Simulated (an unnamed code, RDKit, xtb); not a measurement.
# C6H5FS: which of the isomers drawn lies lowest?

A sample of isomers of C6H5FS is drawn. Aim: find which of them has the lowest free energy at 298.15 K, then its properties. The sample is small against all isomers, and the most stable one of this formula need not be in it.

The funnel: GFN2-xTB relaxations, single points with a density functional, relaxations at r2SCAN-D4/def2-SVP, harmonic vibrations (at GFN2-xTB), and a last energy at a higher level. All values are calculated.

## 1. Drawing up candidates

Isomers were taken from a list of plausible structures; this is a sample, not all of them. That gives 14 candidates.

| label | SMILES | spin |
| --- | --- | --- |
| c084 | C#CCCC(F)=C=S | singlet |
| c258 | C#C[C@@H]1CS/C1=C\F | singlet |
| c311 | C#C[C@H](F)CC=C=S | singlet |
| c331 | C=C1CC(=S)/C1=C/F | singlet |
| c339 | C=Cc1sccc1F | singlet |
| c405 | CC(=S)/C=C1C=C/1F | singlet |
| c412 | C=Cc1csc(F)c1 | singlet |
| c463 | C=Cc1cscc1F | singlet |
| c629 | CC(=S)C(F)=C1C=C1 | singlet |
| c639 | Fc1ccc(S)cc1 | singlet |
| c709 | C=Cc1ccc(F)s1 | singlet |
| c715 | C#CC1=CC[C@H](F)S1 | singlet |
| c844 | Fc1cccc(S)c1 | singlet |
| c981 | C=c1cc(F)sc1=C | singlet |

Candidates are built by distance geometry, with a force field where one applies, in up to four conformers (letters a to d).

## 2. Search with GFN2-xTB

All 26 starts are relaxed the same way. One of them, c405a (taken from a list of plausible isomers, embedded by distance geometry and MMFF94), in full:

The input, start.xyz:

```xyz
13
c405a
C     -0.093987    -0.715268     2.790729
C      1.201039    -0.219386     2.277565
C      1.381900     0.120599     0.848814
C      0.480784    -0.091462    -0.023673
C      0.035783     0.004622    -1.311164
C     -0.903793    -0.431918    -0.413308
F     -1.921978     0.290274    -0.145720
S      2.477802     0.001968     3.407427
H     -0.094839    -0.884175     3.896943
H     -0.343273    -1.639502     2.310831
H     -0.842487     0.043115     2.632423
H      2.371548     0.483293     0.520634
H     -0.210658     0.873979    -1.980900
```

Launch:

```
$ xtb start.xyz --gfn 2 --opt
```

The program printed:

```text
* xtb version 6.7.1
   ID    Z sym.   atoms
    1    6 C      1-6
    2    9 F      7
    3   16 S      8
    4    1 H      9-13

           -------------------------------------------------
          |                Calculation Setup                |
           -------------------------------------------------

          program call               : xtb start.xyz --gfn 2 --opt
          coordinate file            : start.xyz
          omp threads                :                     4

           -------------------------------------------------
          |                 G F N 2 - x T B                 |
           -------------------------------------------------

      * Hamiltonian:
        H0-scaling (s, p, d)           1.850000    2.230000    2.230000
        zeta-weighting                 0.500000
      * Dispersion:
        s8                             2.700000
        a1                             0.520000
        a2                             5.000000
        s9                             5.000000
      * Repulsion:
        kExp                           1.500000    1.000000
        rExp                           1.000000
      * Coulomb:
        alpha                          2.000000
        third order                    shell-resolved
        anisotropic                    true
        a3                             3.000000
        a5                             4.000000
        cn-shift                       1.200000
        cn-exp                         4.000000
        max-rad                        5.000000

          ...................................................
          :                      SETUP                      :
          :.................................................:
          :  # basis functions                  43          :
          :  # atomic orbitals                  42          :
          :  # shells                           22          :
          :  # electrons                        42          :
          :  max. iterations                   250          :
          :  Hamiltonian                  GFN2-xTB          :
          :  restarted?                      false          :
          :  GBSA solvation                  false          :
          :  PC potential                    false          :
          :  electronic temp.          300.0000000     K    :
          :  accuracy                    1.0000000          :
          :  -> integral cutoff          0.2500000E+02      :
          :  -> integral neglect         0.1000000E-07      :
          :  -> SCF convergence          0.1000000E-05 Eh   :
          :  -> wf. convergence          0.1000000E-03 e    :
          :  Broyden damping             0.4000000          :
          :  net charge                          0          :
          :  unpaired electrons                  0          :
          ...................................................

[... 36 lines left out ...]
         :: total energy             -23.154876760220 Eh    ::
[... 33 lines left out ...]
          :   grad. convergence          0.1000000E-02 Eh/α :
[... 43 lines left out ...]
 * total energy  :   -23.1872015 Eh     change       -0.3232475E-01 Eh
[... 33 lines left out ...]
 * total energy  :   -23.2109837 Eh     change       -0.7427508E-02 Eh
[... 33 lines left out ...]
 * total energy  :   -23.2247407 Eh     change       -0.6589477E-02 Eh
[... 33 lines left out ...]
 * total energy  :   -23.2287916 Eh     change       -0.2713444E-02 Eh
[... 33 lines left out ...]
 * total energy  :   -23.2296665 Eh     change       -0.8623459E-03 Eh
[... 35 lines left out ...]
 * total energy  :   -23.2300264 Eh     change       -0.1703719E-03 Eh
[... 35 lines left out ...]
 * total energy  :   -23.2303516 Eh     change       -0.1738213E-03 Eh
[... 33 lines left out ...]
 * total energy  :   -23.2306411 Eh     change       -0.1368307E-03 Eh
[... 33 lines left out ...]
 * total energy  :   -23.2308772 Eh     change       -0.9157777E-04 Eh
[... 37 lines left out ...]
 * total energy  :   -23.2310034 Eh     change       -0.5585285E-04 Eh
[... 46 lines left out ...]
 * total energy  :   -23.2296476 Eh     change        0.1400108E-02 Eh
[... 35 lines left out ...]
 * total energy  :   -23.2307735 Eh     change        0.3279527E-03 Eh
[... 36 lines left out ...]
 * total energy  :   -23.2311299 Eh     change       -0.3238719E-05 Eh
[... 7 lines left out ...]
 total energy gain   :        -0.0762532 Eh      -47.8496 kcal/mol
[... 55 lines left out ...]
          |                Final Singlepoint                |
[... 19 lines left out ...]
          :  -> wf. convergence          0.1000000E-03 e    :
[... 39 lines left out ...]
         :: total energy             -23.231129940171 Eh    ::
[... 66 lines left out ...]
Topologies differ in total number of bonds
Writing topology from bond orders to xtbtopo.mol

molecular dipole:
                 x           y           z       tot (Debye)
 q only:       -0.919       0.176      -1.529
   full:       -1.235       0.187      -1.857       5.689
molecular quadrupole (traceless):
                xx          xy          yy          xz          yz          zz
 q only:       -4.559       0.604       6.856     -12.669      -0.773      -2.297
  q+dip:       -6.065       0.819       7.634     -15.531      -1.470      -1.570
   full:       -6.786       0.052       9.858     -15.339      -0.423      -3.072

           -------------------------------------------------
          |                Geometry Summary                 |
           -------------------------------------------------

      molecular mass/u    :      128.1673097
   center of mass at/Å    :        0.5118698      -0.1539864       1.2980604
  moments of inertia/u·Å² :        0.1162165E+03   0.5847504E+03   0.6978282E+03
rotational constants/cm⁻¹ :        0.1450536E+00   0.2882877E-01   0.2415728E-01

 * 11 selected distances

     #   Z          #   Z                                           value/Å
     2   6          3   6                                         1.4315933
     3   6          4   6                                         1.3311762
     4   6          6   6                                         1.4291192
     5   6          6   6                                         1.3250819
     6   6          7   9                                         1.3058502
     2   6          8  16                                         1.6404832 (max)
     1   6          9   1                                         1.0865613
     1   6         10   1                                         1.0903604
     1   6         11   1                                         1.0899760
     3   6         12   1                                         1.0806059
     5   6         13   1                                         1.0630906 (min)

 * 4 distinct bonds (by element types)

   Z      Z             #   av. dist./Å        max./Å        min./Å
   1 H    6 C           5     1.0821188     1.0903604     1.0630906
   6 C    6 C           4     1.3792427     1.4315933     1.3250819
   6 C    9 F           1     1.3058502     1.3058502     1.3058502
   6 C   16 S           1     1.6404832     1.6404832     1.6404832

optimized geometry written to: xtbopt.xyz

           -------------------------------------------------
          | TOTAL ENERGY              -23.231129940171 Eh   |
          | GRADIENT NORM               0.000694383154 Eh/α |
          | HOMO-LUMO GAP               1.282639967756 eV   |
           -------------------------------------------------

------------------------------------------------------------------------
------------------------------------------------------------------------
 total:
```

## 3. What the search left

26 of the 26 relaxations converged; 1 ended on a minimum already found. 25 distinct structures remain, the lowest 22 here:

| label | start | SMILES after | spin | energy (kcal/mol) |
| --- | --- | --- | --- | --- |
| c844a | drawn | Fc1cccc(S)c1 | singlet | 0.0 |
| c639a | drawn | Fc1ccc(S)cc1 | singlet | 0.2 |
| c339b | drawn | C=Cc1sccc1F | singlet | 21.0 |
| c339a | drawn | C=Cc1sccc1F | singlet | 21.9 |
| c463a | drawn | C=Cc1cscc1F | singlet | 22.7 |
| c463b | drawn | C=Cc1cscc1F | singlet | 22.7 |
| c709b | drawn | C=Cc1ccc(F)s1 | singlet | 22.9 |
| c709a | drawn | C=Cc1ccc(F)s1 | singlet | 23.8 |
| c412a | drawn | C=Cc1csc(F)c1 | singlet | 24.4 |
| c412b | drawn | C=Cc1csc(F)c1 | singlet | 24.8 |
| c981a | drawn | C=c1cc(F)sc1=C | singlet | 33.4 |
| c715a | drawn | C#CC1=CC[C@H](F)S1 | singlet | 48.1 |
| c331a | drawn | C=C1CC(=S)/C1=C/F | singlet | 48.6 |
| c258a | drawn | C#C[C@@H]1CS/C1=C\F | singlet | 64.1 |
| c311c | drawn | C#C[C@H](F)CC=C=S | singlet | 75.2 |
| c311a | drawn | C#C[C@H](F)CC=C=S | singlet | 75.3 |
| c311b | drawn | C#C[C@H](F)CC=C=S | singlet | 75.7 |
| c311d | drawn | C#C[C@H](F)CC=C=S | singlet | 75.9 |
| c629a | drawn | CC(=S)C(F)=C1C=C1 | singlet | 77.3 |
| c084a | drawn | C#CCCC(F)=C=S | singlet | 77.4 |
| c084b | drawn | C#CCCC(F)=C=S | singlet | 77.7 |
| c084c | drawn | C#CCCC(F)=C=S | singlet | 78.3 |

## 4. Second filter: single points

A choice of the minima (the low ones first, few conformers of a pattern, up to a cap) and the lowest that fell apart get a single point at r2SCAN-D4/def2-SVP on the tight-binding geometry, and one at HF/STO-3G for comparison. The lowest singlets are also tried as triplets at the same geometry (label ending in t). The first, c844a:

The input, input.yaml:

```yaml
crystal:
  periodic: [false, false, false]
  atoms:
    - symbol: C
      position_ang: [-0.678407, 0.568289, 2.158154]
    - symbol: C
      position_ang: [0.275325, -0.180508, 2.825191]
    - symbol: C
      position_ang: [1.191024, -0.896124, 2.073052]
    - symbol: C
      position_ang: [1.152920, -0.863492, 0.691078]
    - symbol: C
      position_ang: [0.185341, -0.104329, 0.043775]
    - symbol: C
      position_ang: [-0.742814, 0.621521, 0.780132]
    - symbol: F
      position_ang: [-1.577494, 1.271104, 2.874530]
    - symbol: S
      position_ang: [0.089109, -0.025190, -1.716360]
    - symbol: H
      position_ang: [0.291776, -0.196004, 3.902644]
    - symbol: H
      position_ang: [1.944699, -1.487391, 2.570046]
    - symbol: H
      position_ang: [1.873828, -1.426789, 0.117096]
    - symbol: H
      position_ang: [1.118588, -0.836353, -1.951293]
    - symbol: H
      position_ang: [-1.498985, 1.214754, 0.291398]
basis:
  gaussian: {orbitals: def2-SVP}
hamiltonian: {xc: {name: r2SCAN}, dispersion: d4}
scf: {lower_state_search: "off"}
```

Launch:

```
$ dft run input.yaml --threads 4 --pin off --max-ram 7830MiB --events-out events.jsonl --progress --plain --runs-dir runs
```

The program printed:

```text
Warning: RAYON_NUM_THREADS=4 ignored (pool sized by the plan → 4); use --threads N
Functional definition: r2SCAN
  name "r2SCAN"
  parameter k0 = 0.174
  parameter k1 = 0.065
  parameter a1 = 4.9479
  exchange = r2scan_x(k0 = k0, k1 = k1, a1 = a1)
  correlation = r2scan_c
these checks for a lower state are left out or cut short: stability, starts, cluster_reference, orbital_swaps, neighbouring_geometries, increment
1591 factors; their error is unknown
mean field evaluation 1: about -19829.1710 eV, gradient 6.3e1 eV
mean field evaluation 2: about -19815.6590 eV, gradient 9.5e1 eV
mean field evaluation 4: about -19839.6726 eV, gradient 1.1e1 eV
mean field evaluation 8: about -19839.9889 eV, gradient 2.1e-1 eV
mean field evaluation 16: about -19839.8838 eV, gradient 1.8e-3 eV
mean field -19839.88380871 eV, -729.1022820137 hartree, gradient 3.6e-6 eV, S^2 0.000000; 0 other end points of the search recorded, 0 dependent functions left out
reference -19839.88381781 eV, -729.1022823481 hartree; 33, 33 occupied and 108, 108 virtual orbitals, 1591 factors
Total energy: -19839.98509073 eV, -729.1060040594 hartree
Checks for a lower state left out: stability, starts, cluster_reference, orbital_swaps, neighbouring_geometries, increment
```

Run time: 2 s. Hardware: 4 threads of Arm Neoverse V1, shared host; peak memory 0.19 GiB.

Relative energies in kcal/mol, each column from its lowest structure that stays in one piece:

| label | SMILES | spin | GFN2-xTB | HF/STO-3G | r2SCAN-D4/def2-SVP |
| --- | --- | --- | --- | --- | --- |
| c844a | Fc1cccc(S)c1 | singlet | 0.0 | 0.0 | 0.0 |
| c639a | Fc1ccc(S)cc1 | singlet | 0.2 | 0.7 | 1.0 |
| c339b | C=Cc1sccc1F | singlet | 21.0 | 24.7 | 22.5 |
| c339a | C=Cc1sccc1F | singlet | 21.9 | 25.6 | 23.4 |
| c463b | C=Cc1cscc1F | singlet | 22.7 | 26.0 | 24.3 |
| c463a | C=Cc1cscc1F | singlet | 22.7 | 25.9 | 25.1 |
| c709b | C=Cc1ccc(F)s1 | singlet | 22.9 | 24.4 | 26.2 |
| c412a | C=Cc1csc(F)c1 | singlet | 24.4 | 25.6 | 27.8 |
| c709a | C=Cc1ccc(F)s1 | singlet | 23.8 | 25.5 | 27.9 |
| c412b | C=Cc1csc(F)c1 | singlet | 24.8 | 25.9 | 29.5 |
| c339bt | C=Cc1sccc1F | triplet | – | – | 85.0 |
| c639at | Fc1ccc(S)cc1 | triplet | – | – | 87.9 |
| c844at | Fc1cccc(S)c1 | triplet | – | – | 88.8 |

## 5. Refinement at r2SCAN-D4/def2-SVP

3 candidates are relaxed at r2SCAN-D4/def2-SVP (chosen among the lowest in one piece). The first, c844a:

The input, input.yaml:

```yaml
crystal:
  periodic: [false, false, false]
  atoms:
    - {symbol: C, position_ang: [-0.678407, 0.568289, 2.158154]}
    - {symbol: C, position_ang: [0.275325, -0.180508, 2.825191]}
    - {symbol: C, position_ang: [1.191024, -0.896124, 2.073052]}
    - {symbol: C, position_ang: [1.152920, -0.863492, 0.691078]}
    - {symbol: C, position_ang: [0.185341, -0.104329, 0.043775]}
    - {symbol: C, position_ang: [-0.742814, 0.621521, 0.780132]}
    - {symbol: F, position_ang: [-1.577494, 1.271104, 2.874530]}
    - {symbol: S, position_ang: [0.089109, -0.025190, -1.716360]}
    - {symbol: H, position_ang: [0.291776, -0.196004, 3.902644]}
    - {symbol: H, position_ang: [1.944699, -1.487391, 2.570046]}
    - {symbol: H, position_ang: [1.873828, -1.426789, 0.117096]}
    - {symbol: H, position_ang: [1.118588, -0.836353, -1.951293]}
    - {symbol: H, position_ang: [-1.498985, 1.214754, 0.291398]}
basis:
  gaussian: {orbitals: def2-SVP}
hamiltonian: {xc: {name: r2SCAN}, dispersion: d4}
scf: {lower_state_search: "off"}
relax: {f_tol: 0.006}
```

Launch:

```
$ dft run input.yaml --threads 4 --pin off --max-ram 7830MiB --events-out events.jsonl --progress --plain --runs-dir runs
```

The program printed:

```text
Warning: RAYON_NUM_THREADS=4 ignored (pool sized by the plan → 4); use --threads N
The last accepted step is kept in runs//last_step.txt (removed where the run ends without a failure and the disk answers)
[... 7 set-up lines as earlier in the session ...]
these checks for a lower state are left out or cut short: stability, starts, cluster_reference, orbital_swaps, neighbouring_geometries, increment
1591 factors; their error is unknown
mean field evaluation 1: about -19829.1710 eV, gradient 6.3e1 eV
mean field evaluation 2: about -19815.6590 eV, gradient 9.5e1 eV
mean field evaluation 4: about -19839.6726 eV, gradient 1.1e1 eV
mean field evaluation 8: about -19839.9889 eV, gradient 2.1e-1 eV
mean field evaluation 16: about -19839.8838 eV, gradient 1.8e-3 eV
mean field -19839.88380729 eV, -729.1022819618 hartree, gradient 3.6e-6 eV, S^2 0.000000; 0 other end points of the search recorded, 0 dependent functions left out
the calculation of the forces begins
reference -19839.88381639 eV, -729.1022822962 hartree; 33, 33 occupied and 108, 108 virtual orbitals, 1591 factors
relax step   1: F+E_penalty+E_count = -19839.98508021 eV  Δ(F+E_penalty+E_count) = +0.000e0 eV  max|allowed force component| = 6.506e-1 eV/Å  Δτ_max = 0.0000 Å  (20 SCF iters, accepted)
these checks for a lower state are left out or cut short: stability, starts, cluster_reference, orbital_swaps, neighbouring_geometries, increment
1591 factors; their error is unknown
mean field -19839.93025347 eV, -729.1039888274 hartree, gradient 2.9e-6 eV, S^2 0.000000; 0 other end points of the search recorded, 0 dependent functions left out
the calculation of the forces begins
reference -19839.93026264 eV, -729.1039891644 hartree; 33, 33 occupied and 108, 108 virtual orbitals, 1591 factors
relax step   2: F+E_penalty+E_count = -19840.03117414 eV  Δ(F+E_penalty+E_count) = -4.609e-2 eV  max|allowed force component| = 1.913e-1 eV/Å  Δτ_max = 0.0341 Å  (22 SCF iters, accepted)
these checks for a lower state are left out or cut short: stability, starts, cluster_reference, orbital_swaps, neighbouring_geometries, increment
1591 factors; their error is unknown
mean field evaluation 32: about -19840.0346 eV, gradient 8.7e-1 eV
mean field -19839.93484604 eV, -729.1041576012 hartree, gradient 2.9e-6 eV, S^2 0.000000; 0 other end points of the search recorded, 0 dependent functions left out
the calculation of the forces begins
reference -19839.93485524 eV, -729.1041579394 hartree; 33, 33 occupied and 108, 108 virtual orbitals, 1591 factors
relax step   3: F+E_penalty+E_count = -19840.03563817 eV  Δ(F+E_penalty+E_count) = -4.464e-3 eV  max|allowed force component| = 3.875e-2 eV/Å  Δτ_max = 0.0146 Å  (22 SCF iters, accepted)
[... 5 lines left out ...]
relax step   4: F+E_penalty+E_count = -19840.03571010 eV  Δ(F+E_penalty+E_count) = -7.193e-5 eV  max|allowed force component| = 1.177e-2 eV/Å  Δτ_max = 0.0019 Å  (23 SCF iters, accepted)
these checks for a lower state are left out or cut short: stability, starts, cluster_reference, orbital_swaps, neighbouring_geometries, increment
1591 factors; their error is unknown
mean field -19839.93493029 eV, -729.1041606974 hartree, gradient 2.9e-6 eV, S^2 0.000000; 0 other end points of the search recorded, 0 dependent functions left out
the calculation of the forces begins
reference -19839.93493950 eV, -729.1041610357 hartree; 33, 33 occupied and 108, 108 virtual orbitals, 1591 factors
relax step   5: F+E_penalty+E_count = -19840.03572484 eV  Δ(F+E_penalty+E_count) = -1.473e-5 eV  max|allowed force component| = 5.739e-3 eV/Å  Δτ_max = 0.0021 Å  (23 SCF iters, accepted)
Total energy: -19840.03573404 eV, -729.1078651669 hartree
Atom 0 at    -0.683125     0.571962     2.163204 Å, force    -0.005412     0.004196     0.005739 eV/Å
Atom 1 at     0.273070    -0.178449     2.844564 Å, force    -0.001319     0.001013     0.000254 eV/Å
Atom 2 at     1.197024    -0.901080     2.085889 Å, force    -0.000583     0.000622    -0.001565 eV/Å
Atom 3 at     1.165922    -0.874277     0.689729 Å, force    -0.000424     0.000261     0.000644 eV/Å
Atom 4 at     0.190695    -0.109046     0.026821 Å, force    -0.000764     0.000753     0.002140 eV/Å
Atom 5 at    -0.745938     0.623568     0.774518 Å, force     0.000002    -0.000058     0.000205 eV/Å
Atom 6 at    -1.580461     1.273842     2.867669 Å, force     0.005726    -0.004476    -0.004131 eV/Å
Atom 7 at     0.073261    -0.013932    -1.735486 Å, force     0.000438    -0.000415    -0.001478 eV/Å
Atom 8 at     0.279545    -0.185434     3.936415 Å, force     0.001709    -0.001290     0.000684 eV/Å
Atom 9 at     1.959725    -1.499507     2.592446 Å, force     0.000213    -0.000281    -0.000123 eV/Å
Atom 10 at     1.899397    -1.447923     0.116952 Å, force    -0.000294     0.000177     0.000528 eV/Å
Atom 11 at     1.115097    -0.830567    -2.000240 Å, force     0.000223    -0.000101    -0.000548 eV/Å
Atom 12 at    -1.519303     1.230331     0.296962 Å, force     0.000486    -0.000402    -0.002350 eV/Å
Dipole moment:     0.336853    -0.263941    -0.059296 e Å
Checks for a lower state left out: stability, starts, cluster_reference, orbital_swaps, neighbouring_geometries, increment
```

Run time: 11 s. Hardware: 4 threads of Arm Neoverse V1, shared host; peak memory 0.2 GiB.

Energy change by step (eV): 0.0000, -0.0461, -0.0506, -0.0506, -0.0506.

After the run. Bond lengths: C1–C2 1.393 Å, C2–C3 1.397 Å, C3–C4 1.397 Å, C4–C5 1.406 Å, C1–C6 1.391 Å, C5–C6 1.405 Å, C1–F7 1.339 Å, C5–S8 1.769 Å, C2–H9 1.092 Å, C3–H10 1.094 Å, C4–H11 1.093 Å, S8–H12 1.350 Å, C6–H13 1.093 Å. Some angles: C1–C2–C3 117.8°, C2–C1–C6 122.6°, C2–C1–F7 119.0°, C6–C1–F7 118.4°, C2–C3–C4 121.2°, C3–C4–C5 119.8°, C4–C5–C6 119.7°, C4–C5–S8 123.0°, C6–C5–S8 117.3°, C1–C6–C5 118.8°.

[end of part 1 of 2]
